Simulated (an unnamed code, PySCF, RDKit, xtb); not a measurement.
# CH3Cl2OSc: ranking a sample of isomers

A sample of isomers of CH3Cl2OSc is drawn. Aim: find which of them has the lowest free energy at 298.15 K, then its properties. The sample is small against all isomers, and the most stable one of this formula need not be in it. One structure proposed beforehand is put among the starts (marked given), to see whether the search confirms or beats it.

The funnel: GFN2-xTB relaxations, single points with a density functional, relaxations at PBE0-D4/def2-SVP, harmonic vibrations, and a last energy at a higher level. All values are calculated.

1 further run of the same task is left out (set aside as unsound or not needed).

### Step 1. Possible bonding patterns

Isomers were drawn by moving bonds and hydrogen atoms under normal valences; this is a sample, not all of them. O–O, O–halogen and N–halogen bonds and N–N–N chains are not drawn. That gives 1 candidate.

```
label              SMILES     spin
 c926  C[O][Sc]([Cl])[Cl]  singlet
```

Candidates are built by distance geometry, with a force field where one applies, in up to four conformers (letters a to d). 6 more come from a given structure, shaken or with two atoms exchanged.

### Step 2. Search with GFN2-xTB

All 10 starts are relaxed the same way. One of them, c788 (given structure shaken), in full:

start.xyz

```xyz
8
c788
C     -1.249706    -0.977092     1.166655
Cl    -0.214197    -0.786720    -2.640109
Cl     2.109278     3.312421    -1.439592
O      0.080936     0.845314     0.187952
Sc     0.535433     0.635164    -1.511752
H     -1.035076     0.080414     1.967467
H      0.257212    -1.254157     2.444098
H     -0.934109    -1.007328     0.791898
```

The run is started by

```
$ xtb start.xyz --gfn 2 --opt
```

Log (excerpt; [...] marks lines left out):

```text
* xtb version 6.7.1
[...]
          :  # basis functions                  41          :
[...]
          :  # electrons                        30          :
[...]
          :  Hamiltonian                  GFN2-xTB          :
[...]
          :  net charge                          0          :
          :  unpaired electrons                  0          :
[...]
   *** convergence criteria satisfied after 32 iterations ***
[...]
   *** GEOMETRY OPTIMIZATION CONVERGED AFTER 43 ITERATIONS ***
[...]
   *** convergence criteria satisfied after 3 iterations ***
[...]
         ::                     SUMMARY                     ::
         :::::::::::::::::::::::::::::::::::::::::::::::::::::
         :: total energy             -17.973534440761 Eh    ::
         :: gradient norm              0.000739630813 Eh/a0 ::
         :: HOMO-LUMO gap              2.240229378450 eV    ::
         ::.................................................::
         :: SCC energy               -18.059000418597 Eh    ::
         :: -> isotropic ES            0.103127706495 Eh    ::
         :: -> anisotropic ES          0.005476250633 Eh    ::
         :: -> anisotropic XC         -0.010299712252 Eh    ::
         :: -> dispersion             -0.005136182877 Eh    ::
         :: repulsion energy           0.085465977836 Eh    ::
         :: add. restraining           0.000000000000 Eh    ::
         :: total charge              -0.000000000000 e     ::
         :::::::::::::::::::::::::::::::::::::::::::::::::::::
[...]
        15        2.0000           -0.4369784             -11.8908 (HOMO)
        16                         -0.3546515              -9.6506 (LUMO)
[...]
     #   Z          covCN         q      C6AA      α(0)
     1   6          3.788     0.049    19.761     6.331
     2  17          0.738    -0.368   110.804    16.101
     3  17          0.738    -0.347   110.085    16.049
     4   8          1.556    -0.465    22.222     6.360
     5  21          2.350     0.916   183.184    30.468
     6   1          0.923     0.069     2.099     2.266
     7   1          0.923     0.069     2.094     2.263
     8   1          0.923     0.077     2.015     2.220
[...]
     #   Z sym  total        # sym  WBO       # sym  WBO       # sym  WBO
 ---------------------------------------------------------------------------
     1   6      3.949 --     4      0.994     7      0.960     6      0.959
                             8      0.925
     2  17      1.099 --     5      0.968
     3  17      1.126 --     5      0.997
     4   8      2.189 --     5      1.048     1      0.994
     5  21      3.199 --     4      1.048     3      0.997     2      0.968
     6   1      0.995 --     1      0.959
     7   1      0.995 --     1      0.960
     8   1      0.992 --     1      0.925
 ---------------------------------------------------------------------------
[...]
molecular dipole:
                 x           y           z       tot (Debye)
 q only:       -0.509      -0.594       1.224
   full:       -0.410      -0.431       1.211       3.429
molecular quadrupole (traceless):
[...]
          | TOTAL ENERGY              -17.973534440761 Eh   |
          | GRADIENT NORM               0.000739630813 Eh/α |
          | HOMO-LUMO GAP               2.240229378450 eV   |
           -------------------------------------------------
[...]
```

Hardware: 2 threads of Arm Neoverse V1, shared host.

### Step 3. Distinct minima at GFN2-xTB

10 of the 10 relaxations converged; 6 ended on a minimum already found. 4 distinct structures remain:

```
label    start                SMILES after     spin  energy (kcal/mol)
c926b    drawn          C[O][Sc]([Cl])[Cl]  singlet                0.0
 c578  altered   [ClH][ScH2]1[O][C][Cl]1 ‡  singlet                1.7
 c480  altered          C[O][Sc]([Cl])[Cl]  triplet               65.1
 c143  altered  [CH3][Sc]([O])([Cl])[Cl] ‡  triplet              110.3
```

‡ marks the bonded skeleton alone, with all bonds drawn single: no Lewis structure was assigned that passes a check against the bond lengths.

GFN2-xTB has no spin polarisation, so it can't rank spin states and is rough for open shells.

### Step 4. Second filter: single points

A choice of the minima (the low ones first, few conformers of a pattern, up to a cap) and the lowest that fell apart get a single point at r2SCAN-D4/def2-SVP on the tight-binding geometry, and one at HF/STO-3G for comparison. The lowest singlets are also tried as triplets at the same geometry (label ending in t). The first, c926b:

input.yaml

```yaml
crystal:
  periodic: [false, false, false]
  atoms:
    - {symbol: C, position_ang: [-1.451362, -2.107165, -0.697290]}
    - {symbol: Cl, position_ang: [0.312917, -0.219506, 3.581943]}
    - {symbol: Cl, position_ang: [-1.502146, 1.513196, 0.602176]}
    - {symbol: O, position_ang: [-0.896868, -1.755530, 0.548686]}
    - {symbol: Sc, position_ang: [-0.663938, -0.322048, 1.569238]}
    - {symbol: H, position_ang: [-2.261316, -2.833021, -0.545234]}
    - {symbol: H, position_ang: [-0.676214, -2.564640, -1.326189]}
    - {symbol: H, position_ang: [-1.851563, -1.210845, -1.201958]}
basis:
  gaussian:
    orbitals: def2-SVP
hamiltonian:
  xc: r2scan
  dispersion: d4
scf:
  lower_state_search: "off"
output: {orbitals: {seedname: orbitals}}
```

The run is started by

```
$ dft run input.yaml --threads 2 --pin off --max-ram 5220MiB --events-out events.jsonl --progress --plain --runs-dir runs
```

Log (excerpt; [...] marks lines left out):

```text
Warning: RAYON_NUM_THREADS=2 ignored (pool sized by the plan → 2); use --threads N
Functional definition: r2SCAN
  name "r2SCAN"
[...]
1247 factors; their error is unknown
[...]
mean field -48867.49837858 eV, -1795.8474418328 hartree, gradient 9.0e-6 eV, S^2 0.000000; 0 other end points of the search recorded, 0 dependent functions left out
reference -48867.49842241 eV, -1795.8474434435 hartree; 36, 36 occupied and 74, 74 virtual orbitals, 1247 factors
Total energy: -48867.54470914 eV, -1795.8491444493 hartree
Checks for a lower state left out: stability, starts, cluster_reference, orbital_swaps, neighbouring_geometries, increment
```

It took 2.5 s on 2 threads of Arm Neoverse V1, shared host.

Relative energies in kcal/mol, each column from its lowest structure that stays in one piece:

```
label                      SMILES     spin  GFN2-xTB  HF/STO-3G  r2SCAN-D4/def2-SVP
c926b          C[O][Sc]([Cl])[Cl]  singlet       0.0        0.0                 0.0
 c480          C[O][Sc]([Cl])[Cl]  triplet      65.1      100.2                86.5
 c143  [CH3][Sc]([O])([Cl])[Cl] ‡  triplet     110.3      120.0               104.8
 c578   [ClH][ScH2]1[O][C][Cl]1 ‡  singlet       1.7      195.7               163.1
c578t   [ClH][ScH2]1[O][C][Cl]1 ‡  triplet         –          –               225.0
```

‡ marks the bonded skeleton alone, with all bonds drawn single: no Lewis structure was assigned that passes a check against the bond lengths.

### Step 5. Relaxing the best candidates

3 candidates are relaxed at PBE0-D4/def2-SVP (chosen among the lowest in one piece, with other spins of them). The first, c926b:

Edit input.yaml of step 4 so:

```diff
@@ -12,9 +12,5 @@
 basis:
-  gaussian:
-    orbitals: def2-SVP
-hamiltonian:
-  xc: r2scan
-  dispersion: d4
-scf:
-  lower_state_search: "off"
-output: {orbitals: {seedname: orbitals}}
+  gaussian: {orbitals: def2-SVP}
+hamiltonian: {xc: {name: PBE0}, dispersion: d4}
+scf: {lower_state_search: "off"}
+relax: {f_tol: 0.003}
```

The run is started by

```
$ dft run input.yaml --threads 2 --pin off --max-ram 5220MiB --events-out events.jsonl --progress --plain --runs-dir runs
```

Log (excerpt; [...] marks lines left out):

```text
Warning: RAYON_NUM_THREADS=2 ignored (pool sized by the plan → 2); use --threads N
[...]
Functional definition: PBE0
  name "PBE0"
[...]
1204 factors; integrals over basis functions are off by at most 2.6e-4 eV
[...]
mean field -48854.49087739 eV, -1795.3694249809 hartree, gradient 7.9e-6 eV, S^2 0.000000; 0 other end points of the search recorded, 0 dependent functions left out
[...]
reference -48854.49095388 eV, -1795.3694277917 hartree; 36, 36 occupied and 74, 74 virtual orbitals, 1204 factors
relax step   1: F+E_penalty+E_count = -48854.64965762 eV  Δ(F+E_penalty+E_count) = +0.000e0 eV  max|allowed force component| = 1.277e0 eV/Å  Δτ_max = 0.0000 Å  (16 SCF iters, accepted)
[...]
relax step   4: F+E_penalty+E_count = -48854.81283065 eV  Δ(F+E_penalty+E_count) = -1.786e-2 eV  max|allowed force component| = 3.394e-1 eV/Å  Δτ_max = 0.1333 Å  (20 SCF iters, accepted)
[...]
Total energy: -48854.88538103 eV, -1795.3839227222 hartree
Atom 0 at    -1.441571    -2.223013    -0.719639 Å, force    -0.000409    -0.000405    -0.001012 eV/Å
Atom 1 at     0.310008    -0.663214     3.412961 Å, force    -0.000006     0.000045     0.000010 eV/Å
Atom 2 at    -1.377475     2.155891     1.075466 Å, force    -0.000051     0.000100    -0.000061 eV/Å
Atom 3 at    -1.143566    -1.272086     0.244570 Å, force     0.000605     0.001675     0.001872 eV/Å
Atom 4 at    -0.762860    -0.013903     1.492392 Å, force    -0.000120    -0.000860    -0.000580 eV/Å
Atom 5 at    -2.103182    -3.004508    -0.307794 Å, force    -0.000025    -0.000303     0.000091 eV/Å
Atom 6 at    -0.522512    -2.715410    -1.081518 Å, force     0.000168    -0.000273    -0.000006 eV/Å
Atom 7 at    -1.949332    -1.763315    -1.585065 Å, force    -0.000163     0.000021    -0.000314 eV/Å
Dipole moment:    -0.151491    -0.495935    -0.494445 e Å
Checks for a lower state left out: stability, starts, cluster_reference, orbital_swaps, neighbouring_geometries, increment
```

It took 36 s on 2 threads of Arm Neoverse V1, shared host.

Energy change by step (eV): 0.0000, -0.1244, -0.1453, -0.1632, -0.1885, -0.2056, -0.2318, -0.2354, -0.2354, -0.2355, -0.2356, -0.2356.

After the run. Bond lengths: C1–O4 1.387 Å, Cl2–Sc5 2.294 Å, Cl3–Sc5 2.293 Å, O4–Sc5 1.812 Å, C1–H6 1.104 Å, C1–H7 1.104 Å, C1–H8 1.104 Å. Angles: C1–O4–Sc5 179.3°, Cl2–Sc5–Cl3 123.1°, Cl2–Sc5–O4 118.6°, Cl3–Sc5–O4 118.4°, O4–C1–H6 110.8°, O4–C1–H7 110.8°, O4–C1–H8 111.0°, H6–C1–H7 107.8°, H6–C1–H8 108.2°, H7–C1–H8 108.2°.

### Step 6. After refinement

```
label     spin  r2SCAN-D4/def2-SVP (kcal/mol)  PBE0-D4/def2-SVP, relaxed (kcal/mol)     time
c926b  singlet                            0.0                                   0.0     36 s
 c480  triplet                           86.5                                  88.7  1.8 min
 c143  triplet                          104.8                                  96.0    5 min
```

c926b: Bond lengths: C1–O4 1.387 Å, Cl2–Sc5 2.294 Å, Cl3–Sc5 2.293 Å, O4–Sc5 1.812 Å, C1–H6 1.104 Å, C1–H7 1.104 Å, C1–H8 1.104 Å. Angles: C1–O4–Sc5 179.3°, Cl2–Sc5–Cl3 123.1°, Cl2–Sc5–O4 118.6°, Cl3–Sc5–O4 118.4°, O4–C1–H6 110.8°, O4–C1–H7 110.8°, O4–C1–H8 111.0°, H6–C1–H7 107.8°, H6–C1–H8 108.2°, H7–C1–H8 108.2°.

c480: Bond lengths: C1–O4 1.312 Å, Cl2–Sc5 2.491 Å, Cl3–Sc5 2.303 Å, O4–Sc5 2.059 Å, C1–H6 1.109 Å, C1–H7 1.109 Å, C1–H8 1.239 Å. Angles: C1–O4–Sc5 119.3°, Cl2–Sc5–Cl3 137.6°, Cl2–Sc5–O4 89.8°, Cl3–Sc5–O4 132.6°, O4–C1–H6 116.5°, O4–C1–H7 116.5°, O4–C1–H8 103.5°, H6–C1–H7 114.3°, H6–C1–H8 101.3°, H7–C1–H8 101.3°.

c143: Bond lengths: C1–Sc5 2.595 Å, Cl2–Sc5 2.293 Å, Cl3–Sc5 2.293 Å, O4–Sc5 1.891 Å, C1–H6 1.094 Å, C1–H7 1.094 Å, C1–H8 1.094 Å. Some angles: C1–Sc5–Cl2 95.9°, C1–Sc5–Cl3 95.9°, C1–Sc5–O4 96.9°, Cl2–Sc5–Cl3 126.5°, Cl2–Sc5–O4 115.0°, Cl3–Sc5–O4 115.0°, Sc5–C1–H6 92.4°, Sc5–C1–H7 95.0°, Sc5–C1–H8 92.3°, H6–C1–H7 119.6°.

### Step 7. Vibrations and thermal terms

The lowest few in one piece go on as finalists. Harmonic vibrations at PBE0-D4/def2-SVP test each finalist and give the zero-point energy and the thermal terms. The first, c926b:

input.yaml

```yaml
crystal:
  periodic: [false, false, false]
  atoms:
    - {symbol: C, position_ang: [-1.441571, -2.223013, -0.719639]}
    - {symbol: Cl, position_ang: [0.310008, -0.663214, 3.412961]}
    - {symbol: Cl, position_ang: [-1.377475, 2.155891, 1.075466]}
    - {symbol: O, position_ang: [-1.143566, -1.272086, 0.244570]}
    - {symbol: Sc, position_ang: [-0.762860, -0.013903, 1.492392]}
    - {symbol: H, position_ang: [-2.103182, -3.004508, -0.307794]}
    - {symbol: H, position_ang: [-0.522512, -2.715410, -1.081518]}
    - {symbol: H, position_ang: [-1.949332, -1.763315, -1.585065]}
basis:
  gaussian:
    orbitals: def2-SVP
hamiltonian:
  xc: {name: PBE0}
  dispersion: d4
scf:
  lower_state_search: off
phonons: {}
```

The run is started by

```
$ dft run input.yaml --threads 2 --pin off --max-ram 5220MiB --events-out events.jsonl --progress --plain --runs-dir runs
```

Log (excerpt; [...] marks lines left out):

```text
Warning: RAYON_NUM_THREADS=2 ignored (pool sized by the plan → 2); use --threads N
[... 2 set-up lines as earlier in the session ...]
[...]
1202 factors; integrals over basis functions are off by at most 2.2e-4 eV
[...]
mean field -48854.73844183 eV, -1795.3785228060 hartree, gradient 8.1e-6 eV, S^2 0.000000; 0 other end points of the search recorded, 0 dependent functions left out
[...]
reference -48854.73852103 eV, -1795.3785257168 hartree; 36, 36 occupied and 74, 74 virtual orbitals, 1202 factors
[...]
1202 factors; integrals over basis functions are off by at most 2.2e-4 eV
mean field -48854.73826029 eV, -1795.3785161348 hartree, gradient 1.6e-6 eV, S^2 0.000000; 0 other end points of the search recorded, 0 dependent functions left out
[...]
reference -48854.73833950 eV, -1795.3785190454 hartree; 36, 36 occupied and 74, 74 virtual orbitals, 1202 factors
[...]
1202 factors; integrals over basis functions are off by at most 2.3e-4 eV
[...]
WARN: phonons: modes at or below zero, which the zero-point energy, F, S and C_V leave out: 1, the lowest at -6.34 cm⁻¹. A minimum has none, and a first-order saddle one
[...]
Total energy: -48854.88536318 eV, -1795.3839220663 hartree
Atom 0 at    -1.441571    -2.223013    -0.719639 Å, force    -0.000375    -0.000429    -0.000994 eV/Å
Atom 1 at     0.310008    -0.663214     3.412961 Å, force     0.000011     0.000064     0.000054 eV/Å
Atom 2 at    -1.377475     2.155891     1.075466 Å, force    -0.000089     0.000226    -0.000092 eV/Å
Atom 3 at    -1.143566    -1.272086     0.244570 Å, force     0.000570     0.001630     0.001789 eV/Å
Atom 4 at    -0.762860    -0.013903     1.492392 Å, force    -0.000068    -0.000981    -0.000520 eV/Å
Atom 5 at    -2.103182    -3.004508    -0.307794 Å, force    -0.000029    -0.000292     0.000091 eV/Å
Atom 6 at    -0.522512    -2.715410    -1.081518 Å, force     0.000155    -0.000257    -0.000003 eV/Å
Atom 7 at    -1.949332    -1.763315    -1.585065 Å, force    -0.000175     0.000038    -0.000324 eV/Å
Dipole moment:    -0.151491    -0.495937    -0.494445 e Å
Vibrations: -6.34 52.97 60.96 94.03 181.38 193.14 360.41 477.46 616.04 1170.63 1172.00 1259.71 1465.77 1468.64 1469.79 3022.36 3115.51 3116.17 cm⁻¹, zero-point energy 1.196260 eV
Checks for a lower state left out: stability, starts, cluster_reference, orbital_swaps, neighbouring_geometries, increment
```

It took 2 min on 2 threads of Arm Neoverse V1, shared host.

### Step 8. Zero-point energy and free-energy terms

At 298.15 K and 1 atm, ideal gas, rigid rotor and harmonic oscillator:

```
label                      SMILES     spin  point group  lowest mode (cm⁻¹)  zero-point (kcal/mol)  G − E (kcal/mol)
c926b          C[O][Sc]([Cl])[Cl]  singlet           Cs                  6i                   27.6               5.9
 c480          C[O][Sc]([Cl])[Cl]  triplet           Cs                  47                   24.6               2.1
 c143  [CH3][Sc]([O])([Cl])[Cl] ‡  triplet           Cs                  68                   22.6              -1.4
```

‡ marks the bonded skeleton alone, with all bonds drawn single: no Lewis structure was assigned that passes a check against the bond lengths.

c926b keeps an imaginary mode, a small one that points to a nearly free motion; the harmonic terms are rough for it.

### Step 9. The final energy

Each finalist gets a single point at CCSD(T)/def2-SVP + MP2/def2-TZVPP - MP2/def2-SVP.

c926b, CCSD(T)/def2-SVP:

Edit input.yaml of step 7 so:

```diff
@@ -1 +1,3 @@
+basis:
+  gaussian: {orbitals: def2-SVP}
 crystal:
@@ -11,10 +13,2 @@
     - {symbol: H, position_ang: [-1.949332, -1.763315, -1.585065]}
-basis:
-  gaussian:
-    orbitals: def2-SVP
-hamiltonian:
-  xc: {name: PBE0}
-  dispersion: d4
-scf:
-  lower_state_search: off
-phonons: {}
+correlation: {method: ccsd_t, frozen_orbitals: {Sc: 5, O: 1, C: 1, H: 0, Cl: 5}}
```

The run is started by

```
$ dft run input.yaml --threads 2 --pin off --max-ram 5220MiB --events-out events.jsonl --progress --plain --runs-dir runs
```

Log (excerpt; [...] marks lines left out):

```text
Warning: RAYON_NUM_THREADS=2 ignored (pool sized by the plan → 2); use --threads N
Functional definition: HF
  name "HF"
[...]
1095 factors; integrals over basis functions are off by at most 9.6e-4 eV
[...]
mean field -48790.42514408 eV, -1793.0150527069 hartree, gradient 1.8e-6 eV, S^2 0.000000; 0 other end points of the search recorded, 0 dependent functions left out
17 core orbitals not correlated: weight in the atoms' cores, before any rotation towards them, 1.000 or more for the frozen orbitals, at most 0.000 for the correlated occupied ones
reference -48790.42514408 eV, -1793.0150527069 hartree; 19, 19 occupied and 74, 74 virtual orbitals, 1095 factors
second order -21.85426857 eV of doubles, -0.00000000 eV of singles
cycle   1  -22.56502651 eV  change   -7.1e-1 eV  update   1.3e-1
[...]
cycle  10  -23.20942035 eV  change   -9.6e-6 eV  update   1.6e-5
perturbative correction -0.61892125 eV, -0.0227449363 hartree
Total energy: -48814.25348567 eV, -1793.8907281090 hartree
```

It took 14 s on 2 threads of Arm Neoverse V1, shared host.

### Step 10. c926b at MP2/def2-TZVPP

Edit input.yaml of step 9 so:

```diff
@@ -1,3 +1 @@
-basis:
-  gaussian: {orbitals: def2-SVP}
 crystal:
@@ -13,2 +11,4 @@
     - {symbol: H, position_ang: [-1.949332, -1.763315, -1.585065]}
-correlation: {method: ccsd_t, frozen_orbitals: {Sc: 5, O: 1, C: 1, H: 0, Cl: 5}}
+basis:
+  gaussian: {orbitals: def2-TZVPP}
+correlation: {method: mp2, frozen_orbitals: {Sc: 5, O: 1, C: 1, H: 0, Cl: 5}}
```

The run is started by

```
$ dft run input.yaml --threads 2 --pin off --max-ram 5220MiB --events-out events.jsonl --progress --plain --runs-dir runs
```

Log:

```text
Warning: RAYON_NUM_THREADS=2 ignored (pool sized by the plan → 2); use --threads N
[... 2 set-up lines as earlier in the session ...]
  exchange = exact_x
  correlation = 0
1562 factors; integrals over basis functions are off by at most 9.2e-4 eV
mean field evaluation 1: about -48800.7997 eV, gradient 4.5e1 eV
mean field evaluation 2: about -48800.9808 eV, gradient 4.5e1 eV
mean field evaluation 4: about -48805.3163 eV, gradient 3.6e0 eV
mean field evaluation 8: about -48805.3810 eV, gradient 3.4e-1 eV
mean field evaluation 16: about -48805.3817 eV, gradient 1.2e-6 eV
mean field -48805.38166340 eV, -1793.5646946541 hartree, gradient 1.2e-6 eV, S^2 0.000000; 0 other end points of the search recorded, 0 dependent functions left out
17 core orbitals not correlated: weight in the atoms' cores, before any rotation towards them, 1.000 or more for the frozen orbitals, at most 0.000 for the correlated occupied ones
reference -48805.38166340 eV, -1793.5646946541 hartree; 19, 19 occupied and 216, 216 virtual orbitals, 1562 factors
second order -29.36153080 eV of doubles, -0.00000000 eV of singles
Total energy: -48834.74319420 eV, -1794.6437110089 hartree
```

Run time: 7.8 s. Hardware: 2 threads of Arm Neoverse V1, shared host; peak memory 0.65 GiB.

[end of part 1 of 2]
